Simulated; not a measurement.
# SrPt2: one candidate of a structure search

Where does this trial cell of SrPt2 go when cell and atoms are let free?

Method: DFT PBE, scalar-relativistic, plane waves, PAW.

**1. The system as given**

The structure is trigonal, space group P-3m1 (No. 164). Conventional cell: a = 3.595 Å, b = 3.595 Å, c = 7.741 Å, α = 90.00°, β = 90.00°, γ = 120.00°. Sr (site symmetry -3m) has 6 Pt at 3.55 Å and 6 Sr at 3.59 Å as nearest neighbours. Pt (site symmetry 3m) has 3 Pt at 2.87 Å as nearest neighbours.

As a file:

```cif
data_structure
_symmetry_space_group_name_H-M 'P 1'
_symmetry_Int_Tables_number 1
_cell_length_a 3.5946
_cell_length_b 3.5946
_cell_length_c 7.7413
_cell_angle_alpha 90.000
_cell_angle_beta 90.000
_cell_angle_gamma 120.000
_cell_volume 86.63
loop_
_atom_site_label
_atom_site_type_symbol
_atom_site_fract_x
_atom_site_fract_y
_atom_site_fract_z
_atom_site_occupancy
Sr1 Sr 0.00000 0.00000 0.50000 1
Pt1 Pt 0.33333 0.66667 0.87191 1
Pt2 Pt 0.66667 0.33333 0.12809 1
```

The cell is invented: close-packed layers stacked ABC|A (P-3m1, No. 164). Its size is a rough estimate.

**2. Probe: one point on a coarse mesh**

Input file input.yaml:

```yaml
crystal:
  lattice:
    - [3.59461987, 0.0, 0.0]
    - [-1.79730994, 3.11303213, 0.0]
    - [0.0, 0.0, 7.74132073]
  atoms:
    - { symbol: Sr, position: [0.0, 0.0, 0.5] }
    - { symbol: Pt, position: [0.33333333, 0.66666667, 0.8719068] }
    - { symbol: Pt, position: [0.66666667, 0.33333333, 0.1280932] }
basis:
  ecutwfc: 420
kpoints:
  mp_grid: { grid: [6, 6, 2] }
hamiltonian:
  xc: pbe
scf:
  occupations: { method: gaussian, width: 0.1 }
  lower_state_search: "off"
output:
  forces: true
  stress: true
  eigenvalues: true
```

The run is started by

```bash
$ dft run input.yaml --threads 1 --pin off --max-ram 2048MiB --backend cpu --events-out ev --progress --plain --runs-dir out
```

Log, cut to the lines that bear on the results:

```text
[...]
SCF converged after 7 iterations
Free energy (F): -28588.364376 eV
[...]
E sigma→0 (E₀):  -28588.346848 eV
Entropy (-TS):   -0.035057 eV (-11.686 meV/atom)
Fermi energy:    10.064654 eV
[...]
--- Forces (eV/Å), atoms counted from 1 ---
  atom   1  Sr     0.00000000     0.00000000     0.00000000
  atom   2  Pt    -0.00000000     0.00000000     0.01767175
  atom   3  Pt     0.00000000     0.00000000    -0.01767175
[...]
--- Stress (GPa, compression-positive) ---
       -7.224513       0.000000       0.000000
        0.000000      -7.224513       0.000000
        0.000000      -0.000000     -19.685403
  P = ⅓ Tr σ = -11.3781 GPa (-113.781 kbar)
--- Band table (eV; the first three rows and the last of 14) ---
  k-point 0: bands = ["-86.9761", "-86.9663", "-41.3166", "-41.2092", "-41.1776", "-41.1776", "-41.1286", "-41.1286", "-25.8796", "-7.7146", "-7.6162", "-7.6162", "4.5820", "6.8449", "7.6775", "7.6775", "7.7022", "8.0753", "8.0753", "8.8477", "9.3730", "9.3730", "9.6781", "9.9553", [...]
[...]
```

Wall time 1.6 s (1 thread of Arm Neoverse V2, shared host); peak memory 0.32 GiB.

Read-out: pressure -11.4 GPa, largest force 0.02 eV/Å, gap on this mesh none (metal). A cheap, loose relaxation comes first.

**3. Rough relaxation on the coarse mesh**

Changes to input.yaml since step 2:

```diff
@@ -22 +22,6 @@
   eigenvalues: true
+relax:
+  adjacent_minimum: "off"
+  f_tol: 0.04
+  max_steps: 70
+  cell: { stress_tol: 0.4 }
```

The run is started by

```bash
$ dft run input.yaml --threads 1 --pin off --max-ram 2048MiB --backend cpu --events-out ev --progress --plain --runs-dir out
```

Log:

```text
Warning: RAYON_NUM_THREADS=1 ignored (pool sized by the plan → 1); use --threads N
Engine: dft, aarch64-unknown-linux-gnu
Pseudopotentials: kind: paw
Pseudopotential: Sr, paw, valence charge 10, recommended cutoff 420 eV (normal), Sr.paw
Pseudopotential: Pt, paw, valence charge 18, recommended cutoff 420 eV (normal), Pt.paw
Functional definition: PBE
  parameter kappa = 0.804
  parameter beta = 0.06672455060314922
  exchange = pbe_x(kappa = kappa, mu = beta*pi^2/3)
  correlation = pbe_c(beta = beta)
Crystal: 3 atoms, lattice volume = 86.627 Å³
Basis set: ecut = 420 eV, 1693 PW (Γ), exchange–correlation on 50×50×108 points (8 copies of the dense FFT grid, shifted against one another)
Bands: 28, of which v1, the nominal top of the filled ones, is band 23 counted from 1 (22 counted from 0)
Symmetry: 12 space group operations
Space group: P-3m1 (ITA 164), of the structure as read, at distance tolerance 4.4e-5 Å
k-points: 14 of 72
Non-local potential: Sr, projectors of the file, l = 0: 3, l = 1: 2, l = 2: 2
Non-local potential: Pt, projectors of the file, l = 0: 3, l = 1: 2, l = 2: 2, l = 3: 1
PAW form: soft (Blöchl's): semilocal exchange-correlation on the pseudo side does not see the compensation charge
PAW one-centre angular grid: Sr, 110 points (default); XC on 64 Gauss nodes
PAW one-centre angular grid: Pt, 590 points (default); XC on 64 Gauss nodes
Initial density: superposition of atomic densities (neutral atoms: chi_scale 0, normalization atom), corrected by the library's trained network
Initial wavefunctions: pseudopotential atomic-orbital guess
Functional: x = pbe(κ = 0.804, μ = 0.2195149727645171), c = pbe(β = 0.06672455060314922)
SCF iter   1: F=—  HF=-28588.362790 eV  |F-HF|=—  |Δ(HF+E_count)|=         —  Δρ=5.95e-3  dr2=1.44e-1  ethr=1.77e-3  ⟨swp⟩=7.4  Hψ=1945  notcnv=0
preconditioner: auto → Kerker (q_TF=auto, 2.455 Å⁻¹)  [metal: Δε(μ)=0.033 eV  Ē_g=7.366 eV  σ=0.100 eV  W_gap=0.18  n_scr=24 (ndim 8)  ℏωp=21.1 eV  f_vac=0.000  D(μ)=6.66/eV (n_scr^D=68)]
SCF iter   2: F=—  HF=-28588.364902 eV  |F-HF|=—  |Δ(HF+E_count)|=   2.11e-3  Δρ=2.56e-3  dr2=6.23e-3  ethr=3.12e-4  ⟨swp⟩=1.0  Hψ=504  notcnv=0
SCF iter   3: F=—  HF=-28588.364593 eV  |F-HF|=—  |Δ(HF+E_count)|=   3.10e-4  Δρ=1.12e-3  dr2=2.42e-3  ethr=1.35e-5  ⟨swp⟩=1.5  Hψ=422  notcnv=0
SCF iter   4: F=—  HF=-28588.364399 eV  |F-HF|=—  |Δ(HF+E_count)|=   1.93e-4  Δρ=3.16e-4  dr2=2.70e-4  ethr=5.26e-6  ⟨swp⟩=2.4  Hψ=545  notcnv=0
SCF iter   5: F=—  HF=-28588.364388 eV  |F-HF|=—  |Δ(HF+E_count)|=   1.12e-5  Δρ=6.08e-5  dr2=3.64e-6  ethr=5.86e-7  ⟨swp⟩=1.6  Hψ=433  notcnv=0
SCF iter   6: F=—  HF=-28588.364376 eV  |F-HF|=—  |Δ(HF+E_count)|=   1.18e-5  Δρ=1.79e-5  dr2=2.86e-7  ethr=7.92e-9  ⟨swp⟩=2.1  Hψ=578  notcnv=0
SCF iter   7: F=-28588.364376 eV  HF=-28588.364376 eV  |F-HF|=3.09e-8  |Δ(HF+E_count)|=   9.42e-8  Δρ=6.65e-6  dr2=7.14e-8  ethr=2.17e-10  ⟨swp⟩=7.5  Hψ=1795  notcnv=0
SCF 1 converged in 7 iterations: F = -28588.364376 eV  dr2 = 7.14e-8
relax step   1: F+E_penalty+E_count = -28588.36437627 eV  Δ(F+E_penalty+E_count) = +0.000e0 eV  max|allowed force component| = 1.767e-2 eV/Å  Δτ_max = 0.0000 Å  P = -11.378 GPa  Ω = 86.627 Å³  (7 SCF iters, dr2 threshold 1.00e-7 eV, accepted)
Crystal: 3 atoms, lattice volume = 79.651 Å³
Basis set: ecut = 420 eV, 1543 PW (Γ), exchange–correlation on 50×50×108 points (8 copies of the dense FFT grid, shifted against one another)
Initial density: handed on by an earlier stage of this run
Initial wavefunctions: those handed on with the density
SCF iter   1: F=—  HF=-28589.158379 eV  |F-HF|=—  |Δ(HF+E_count)|=         —  Δρ=2.49e-2  dr2=2.38e0  ethr=3.10e-3  ⟨swp⟩=7.0  Hψ=1700  notcnv=0
preconditioner: auto → Kerker (q_TF=auto, 2.490 Å⁻¹)  [metal: Δε(μ)=0.023 eV  Ē_g=7.457 eV  σ=0.100 eV  W_gap=0.13  n_scr=22 (ndim 8)  ℏωp=22.0 eV  f_vac=0.000  D(μ)=8.04/eV (n_scr^D=112)]
SCF iter   2: F=—  HF=-28589.014734 eV  |F-HF|=—  |Δ(HF+E_count)|=   1.44e-1  Δρ=1.11e-2  dr2=6.24e-1  ethr=3.10e-3  ⟨swp⟩=1.0  Hψ=504  notcnv=0
SCF iter   3: F=—  HF=-28588.960354 eV  |F-HF|=—  |Δ(HF+E_count)|=   5.44e-2  Δρ=2.08e-3  dr2=2.06e-2  ethr=1.36e-3  ⟨swp⟩=1.6  Hψ=407  notcnv=0  defer=1
SCF iter   4: F=—  HF=-28588.956813 eV  |F-HF|=—  |Δ(HF+E_count)|=   3.54e-3  Δρ=6.54e-4  dr2=8.94e-4  ethr=4.47e-5  ⟨swp⟩=1.0  Hψ=395  notcnv=0  defer=1
SCF iter   5: F=—  HF=-28588.956742 eV  |F-HF|=—  |Δ(HF+E_count)|=   7.07e-5  Δρ=2.70e-4  dr2=1.01e-4  ethr=1.94e-6  ⟨swp⟩=2.1  Hψ=506  notcnv=0  defer=1
SCF iter   6: F=—  HF=-28588.956736 eV  |F-HF|=—  |Δ(HF+E_count)|=   5.91e-6  Δρ=6.08e-5  dr2=3.60e-6  ethr=2.19e-7  ⟨swp⟩=2.8  Hψ=619  notcnv=0  defer=4
SCF iter   7: F=-28588.956737 eV  HF=-28588.956737 eV  |F-HF|=8.20e-9  |Δ(HF+E_count)|=   7.33e-7  Δρ=1.47e-5  dr2=2.40e-7  ethr=6.52e-10  ⟨swp⟩=8.3  Hψ=1867  notcnv=0
SCF 2 converged in 7 iterations: F = -28588.956737 eV  dr2 = 2.40e-7
relax step   2: F+E_penalty+E_count = -28588.95673721 eV  Δ(F+E_penalty+E_count) = -5.924e-1 eV  max|allowed force component| = 2.493e-1 eV/Å  Δτ_max = 0.0095 Å  P = -9.140 GPa  Ω = 79.651 Å³  energy of the carried Pulay correction = +1.090e-3 eV  (7 SCF iters, dr2 threshold 3.00e-7 eV, accepted)
Crystal: 3 atoms, lattice volume = 73.407 Å³
Basis set: ecut = 420 eV, 1409 PW (Γ), exchange–correlation on 50×50×108 points (8 copies of the dense FFT grid, shifted against one another)
SCF iter   1: F=—  HF=-28589.564743 eV  |F-HF|=—  |Δ(HF+E_count)|=         —  Δρ=2.29e-2  dr2=1.73e0  ethr=3.10e-3  ⟨swp⟩=7.4  Hψ=1800  notcnv=0
preconditioner: auto → Kerker (q_TF=auto, 2.524 Å⁻¹)  [metal: Δε(μ)=0.043 eV  Ē_g=7.775 eV  σ=0.100 eV  W_gap=0.24  n_scr=22 (ndim 8)  ℏωp=22.9 eV  f_vac=0.000  D(μ)=5.82/eV (n_scr^D=68)]
SCF iter   2: F=—  HF=-28589.443106 eV  |F-HF|=—  |Δ(HF+E_count)|=   1.22e-1  Δρ=1.03e-2  dr2=4.77e-1  ethr=3.10e-3  ⟨swp⟩=1.0  Hψ=504  notcnv=0
SCF iter   3: F=—  HF=-28589.395067 eV  |F-HF|=—  |Δ(HF+E_count)|=   4.80e-2  Δρ=2.15e-3  dr2=1.45e-2  ethr=1.04e-3  ⟨swp⟩=2.0  Hψ=426  notcnv=0  defer=2
SCF iter   4: F=—  HF=-28589.391494 eV  |F-HF|=—  |Δ(HF+E_count)|=   3.57e-3  Δρ=7.65e-4  dr2=1.64e-3  ethr=3.15e-5  ⟨swp⟩=2.1  Hψ=501  notcnv=0  defer=2
SCF iter   5: F=—  HF=-28589.391309 eV  |F-HF|=—  |Δ(HF+E_count)|=   1.85e-4  Δρ=3.52e-4  dr2=1.72e-4  ethr=3.57e-6  ⟨swp⟩=1.9  Hψ=455  notcnv=0  defer=2
SCF iter   6: F=—  HF=-28589.391298 eV  |F-HF|=—  |Δ(HF+E_count)|=   1.06e-5  Δρ=7.42e-5  dr2=7.29e-6  ethr=3.73e-7  ⟨swp⟩=2.0  Hψ=495  notcnv=0  defer=5
SCF iter   7: F=-28589.391299 eV  HF=-28589.391299 eV  |F-HF|=5.88e-8  |Δ(HF+E_count)|=   7.56e-7  Δρ=1.31e-5  dr2=1.07e-7  ethr=6.52e-10  ⟨swp⟩=6.4  Hψ=1965  notcnv=0
SCF 3 converged in 7 iterations: F = -28589.391299 eV  dr2 = 1.07e-7
relax step   3: F+E_penalty+E_count = -28589.39129883 eV  Δ(F+E_penalty+E_count) = -4.346e-1 eV  max|allowed force component| = 3.917e-1 eV/Å  Δτ_max = 0.0403 Å  P = -5.807 GPa  Ω = 73.407 Å³  energy of the carried Pulay correction = +2.147e-3 eV  (7 SCF iters, dr2 threshold 3.00e-7 eV, accepted)
[... 12 lines left out ...]
relax step   4: F+E_penalty+E_count = -28589.59982559 eV  Δ(F+E_penalty+E_count) = -2.085e-1 eV  max|allowed force component| = 7.377e-2 eV/Å  Δτ_max = 0.0777 Å  P = -0.698 GPa  Ω = 67.369 Å³  energy of the carried Pulay correction = +3.248e-3 eV  (7 SCF iters, dr2 threshold 3.00e-7 eV, accepted)
[... 11 lines left out ...]
relax step   5: F+E_penalty+E_count = -28589.62462747 eV  Δ(F+E_penalty+E_count) = -2.480e-2 eV  max|allowed force component| = 1.933e-1 eV/Å  Δτ_max = 0.0197 Å  P = +0.234 GPa  Ω = 65.465 Å³  energy of the carried Pulay correction = +3.585e-3 eV  (6 SCF iters, dr2 threshold 3.00e-7 eV, accepted)
[... 11 lines left out ...]
relax step   6: F+E_penalty+E_count = -28589.68164988 eV  Δ(F+E_penalty+E_count) = -5.702e-2 eV  max|allowed force component| = 1.977e-1 eV/Å  Δτ_max = 0.0294 Å  P = +0.347 GPa  Ω = 63.712 Å³  energy of the carried Pulay correction = +3.888e-3 eV  (6 SCF iters, dr2 threshold 3.00e-7 eV, accepted)
[... 13 lines left out ...]
relax step   7: F+E_penalty+E_count = -28589.76400745 eV  Δ(F+E_penalty+E_count) = -8.236e-2 eV  max|allowed force component| = 7.743e-2 eV/Å  Δτ_max = 0.0796 Å  P = +0.647 GPa  Ω = 60.147 Å³  energy of the carried Pulay correction = +4.514e-3 eV  (7 SCF iters, dr2 threshold 3.00e-7 eV, accepted)
[... 11 lines left out ...]
relax step   8: F+E_penalty+E_count = -28589.76433302 eV  Δ(F+E_penalty+E_count) = -3.256e-4 eV  max|allowed force component| = 5.125e-2 eV/Å  Δτ_max = 0.0151 Å  P = -0.561 GPa  Ω = 60.922 Å³  energy of the carried Pulay correction = +4.358e-3 eV  (6 SCF iters, dr2 threshold 3.00e-7 eV, accepted)
[... 11 lines left out ...]
relax step   9: F+E_penalty+E_count = -28589.76531092 eV  Δ(F+E_penalty+E_count) = -9.779e-4 eV  max|allowed force component| = 2.276e-4 eV/Å  Δτ_max = 0.0059 Å  P = +0.006 GPa  Ω = 60.562 Å³  energy of the carried Pulay correction = +4.431e-3 eV  (6 SCF iters, dr2 threshold 3.00e-7 eV, accepted)
Basis set: ecut = 420 eV, 1175 PW (Γ), exchange–correlation on 48×48×96 points (8 copies of the dense FFT grid, shifted against one another)
Initial wavefunctions: pseudopotential atomic-orbital guess (no wavefunctions were taken with the density)
iter 1 solved again at ethr=1.31e-5 eV; its pass at ethr=3.10e-3 eV (dr2=6.03e-3 eV) is discarded
SCF iter   1: F=—  HF=-28589.761639 eV  |F-HF|=—  |Δ(HF+E_count)|=         —  Δρ=5.84e-4  dr2=2.81e-5  ethr=1.31e-5  ⟨swp⟩=2.6  Hψ=2733  notcnv=0
eigensolver tolerance schedule: the retry pair's looser diagonalisation over-reported the residual by 213.30 of it (diagonalisation noise at 9.62 of the residual, at the tolerance the schedule requests for it); recorded, not acted on — ethr = c·dr2/N_el stays at c = 1.0e-1
preconditioner: auto → Resta (q_TF=auto, 2.606 Å⁻¹)  ε∞=9.7  [insulator: Δε(μ)=0.163 eV  Ē_g=8.568 eV  σ=0.100 eV  W_gap=0.61  n_scr=22 (ndim 8)  ℏωp=25.2 eV  f_vac=0.000  D(μ)=1.92/eV (n_scr^D=10)  ε∞_Penn≈9.7]
SCF iter   2: F=—  HF=-28589.761676 eV  |F-HF|=—  |Δ(HF+E_count)|=   3.70e-5  Δρ=3.01e-4  dr2=6.94e-6  ethr=6.12e-8  ⟨swp⟩=2.4  Hψ=704  notcnv=0
SCF iter   3: F=—  HF=-28589.761668 eV  |F-HF|=—  |Δ(HF+E_count)|=   7.79e-6  Δρ=2.12e-5  dr2=1.41e-7  ethr=1.51e-8  ⟨swp⟩=2.1  Hψ=709  notcnv=0
SCF iter   4: F=—  HF=-28589.761682 eV  |F-HF|=—  |Δ(HF+E_count)|=   1.37e-5  Δρ=4.93e-6  dr2=7.45e-9  ethr=3.07e-10  ⟨swp⟩=1.9  Hψ=481  notcnv=0
iter 5 did not close the SCF: its close was put off for the readings that it lacked (scf_convergence_deferred on its scf_iter line)
SCF iter   5: F=-28589.761682 eV  HF=-28589.761682 eV  |F-HF|=2.55e-11  |Δ(HF+E_count)|=   4.75e-9  Δρ=5.72e-7  dr2=1.05e-10  ethr=1.62e-11  ⟨swp⟩=2.3  Hψ=549  notcnv=0
SCF iter   6: F=-28589.761682 eV  HF=-28589.761682 eV  |F-HF|=1.09e-11  |Δ(HF+E_count)|=  6.55e-11  Δρ=1.02e-7  dr2=5.72e-12  ethr=1.00e-12  ⟨swp⟩=3.1  Hψ=1305  notcnv=0
SCF 10 converged in 6 iterations: F = -28589.761682 eV  dr2 = 5.72e-12
relax step  10: F+E_penalty+E_count = -28589.76168185 eV  Δ(F+E_penalty+E_count) = +3.629e-3 eV  max|allowed force component| = 1.842e-4 eV/Å  Δτ_max = 0.0000 Å  P = -0.017 GPa  Ω = 60.562 Å³  stress off target by 2.14e-2 GPa  SCF on the basis re-selected at this cell (its energy is not comparable with the rows above)  (6 SCF iters)
basis re-selected at this cell: Δ(F+E_penalty+E_count) = +3.629e-3 eV, ΔP = -0.023 GPa vs the last step (what re-selecting the basis moved, of the pressure what is left beyond the Pulay correction that the steps carried, after the strain that the cell walked since its last selection, with what the two solves' SCF thresholds leave and, on support functions, any second-order correction that the steps lacked; it is no measure of the basis error at this ecutwfc). The dense FFT grid was sized anew with the basis: this SCF ran on 24×24×48 points, the steps before it on 25×25×54, so part of this shift can come from that change (see relax.cell in the input reference). This SCF's stress stands 2.14e-2 GPa from its target on what of the cell is left free (relax.cell.stress_tol is 4.00e-1 GPa) and its largest allowed force component is 1.84e-4 eV/Å (relax.f_tol is 4.00e-2 eV/Å): within both
SCF converged after 6 iterations
Free energy (F): -28589.761682 eV
Harris-Foulkes:  -28589.761682 eV  (|F-HF|=1.09e-11)
Internal energy: -28589.752083 eV  (E = F + TS)
E sigma→0 (E₀):  -28589.756882 eV
Entropy (-TS):   -0.009599 eV (-3.200 meV/atom)
Fermi energy:    15.743379 eV
--- Per-component energies (eV) ---
  E_band       = -505.893489
  E_kinetic    = 1523.754386
  E_local      = -4823.238535  (includes V_loc(G=0)·N_el)
  E_nonlocal   = 603.810575
  E_hartree    = 1788.066976
  E_xc         = -696.937032
  E_vxc        = -767.676108  (∫ρ·V_xc dr)
  E_paw        = -21603.252887  (= ΣΔE_a)
  E_vpaw       = -618.678038  (= ΣTr[D̂ρ^β])
  E_aug_tail   = 0.000398  (compensation charges beyond the density's cutoff)
  E_ewald      = -5381.955963
  E_smearing   = -0.009599  (= −TS)
  E_closure    = 0.000000  (closes the sum)
  Σ components = -28589.761682   (vs F -28589.761682, Δ=0.00e0)
--- Forces (eV/Å), atoms counted from 1 ---
  atom   1  Sr     0.00000000     0.00000000     0.00000000
  atom   2  Pt     0.00000000     0.00000000     0.00018416
  atom   3  Pt    -0.00000000     0.00000000    -0.00018416
  max |Σ_I F_I| component: 9.25e-18 eV/Å
--- Stress (GPa, compression-positive) ---
       -0.021433       0.000000       0.000000
       -0.000000      -0.021433      -0.000000
        0.000000      -0.000000      -0.007937
  P = ⅓ Tr σ = -0.0169 GPa (-0.169 kbar)
--- Band table (eV; the first three rows and the last of 14) ---
  k-point 0: bands = ["-81.6232", "-81.6154", "-35.9005", "-35.8141", "-35.8141", "-35.7884", "-35.7884", "-35.7773", "-19.4119", "-1.3992", "-0.4325", "-0.4325", "8.8481", "11.0545", "12.9333", "13.3998", "13.3998", "13.4560", "13.4560", "14.4950", "14.4950", "14.9511", "14.9534", "15.3100", "15.3100", "18.1448", "20.0559", "20.0559"]
  k-point 1: bands = ["-81.6232", "-81.6154", "-35.9003", "-35.8141", "-35.8141", "-35.7884", "-35.7884", "-35.7776", "-19.4118", "-1.4085", "-0.4326", "-0.4326", "9.3794", "10.6290", "12.5715", "13.4240", "13.4240", "13.4754", "13.4754", "13.5416", "14.5700", "14.5700", "15.1350", "15.1350", "16.9699", "18.2983", "20.0887", "20.0887"]
  k-point 2: bands = ["-81.6219", "-81.6150", "-35.8947", "-35.8415", "-35.8215", "-35.8074", "-35.7925", "-35.7760", "-19.3146", "-1.2787", "-1.0886", "-0.5699", "9.5706", "11.6009", "12.9865", "13.1343", "13.4965", "13.5910", "13.7815", "13.8610", "14.2183", "14.5556", "14.9929", "15.3030", "16.5488", "18.9219", "19.5009", "21.0231"]
  k-point 13: bands = ["-81.6155", "-81.6155", "-35.8889", "-35.8889", "-35.8861", "-35.8422", "-35.8022", "-35.8022", "-18.9533", "-2.1027", "-2.1027", "-0.8265", "12.3535", "12.3620", "12.3620", "13.1250", "13.1250", "13.3863", "13.4847", "14.6305", "14.6305", "14.8755", "17.4103", "17.4103", "18.9503", "18.9503", "21.0332", "21.7409"]
--- Relaxed structure (9 steps of the walk, 9 accepted, 1 SCFs on fresh bases) ---
  F+E_penalty+E_count = -28589.76168185 eV   max|allowed force component| = 1.842e-4 eV/Å   (the final SCF, on the basis selected at the relaxed cell)
  cell:  # Å, volume = 60.5619 Å³
    - [3.127406298047117, 2.51154370601372e-9, -7.366764387045393e-33]
    - [-1.563703151198619, 2.708413300808479, 7.9290578092007e-33]
    - [-1.586495593520273e-32, 1.0557917578117216e-32, 7.149907929034591]
  atoms:
    - { symbol: Sr, position: [7.097702470778998e-35, -6.874076766587534e-36, 0.49999999999999994] }
    - { symbol: Pt, position: [0.3333333333333332, 0.6666666666666666, 0.8399997162865156] }
    - { symbol: Pt, position: [0.6666666666666664, 0.33333333333333326, 0.1600002837134843] }
```

Wall time 16 s (1 thread of Arm Neoverse V2, shared host); peak memory 0.34 GiB.

Step by step:

```
step  energy from step 1 (eV/cell)  largest force component (eV/Å)  pressure (GPa)  volume (Å³)
   1                        0.0000                          0.0177          -11.38        86.63
   2                       -0.5924                          0.2493           -9.14        79.65
   3                       -1.0269                          0.3917           -5.81        73.41
   4                       -1.2355                          0.0738           -0.70        67.37
   5                       -1.2603                          0.1933            0.23        65.46
   6                       -1.3173                          0.1977            0.35        63.71
   7                       -1.3996                          0.0774            0.65        60.15
   8                       -1.4000                          0.0512           -0.56        60.92
   9                       -1.4009                          0.0002            0.01        60.56
  10                       -1.3973                          0.0002           -0.02        60.56
```

Step 1 is the start. Step 10 repeats the geometry before it on a plane-wave basis chosen anew for that cell, so its energy need not be comparable with the rows above.

|  | before | after | change |
| --- | --- | --- | --- |
| a (Å) | 3.595 | 3.127 | -13.0 % |
| b (Å) | 3.595 | 3.127 | -13.0 % |
| c (Å) | 7.741 | 7.150 | -7.6 % |
| volume (Å³/atom) | 28.88 | 20.19 | -30.1 % |
| shortest distance (Å) | 2.871 | 2.915 | +1.5 % |
| space group (0.01 Å) | P-3m1 | P-3m1 | same |

The run keeps the 12 symmetry operations of the start, so it could not have lowered the symmetry.

(Part 1 of 4 ends here.)
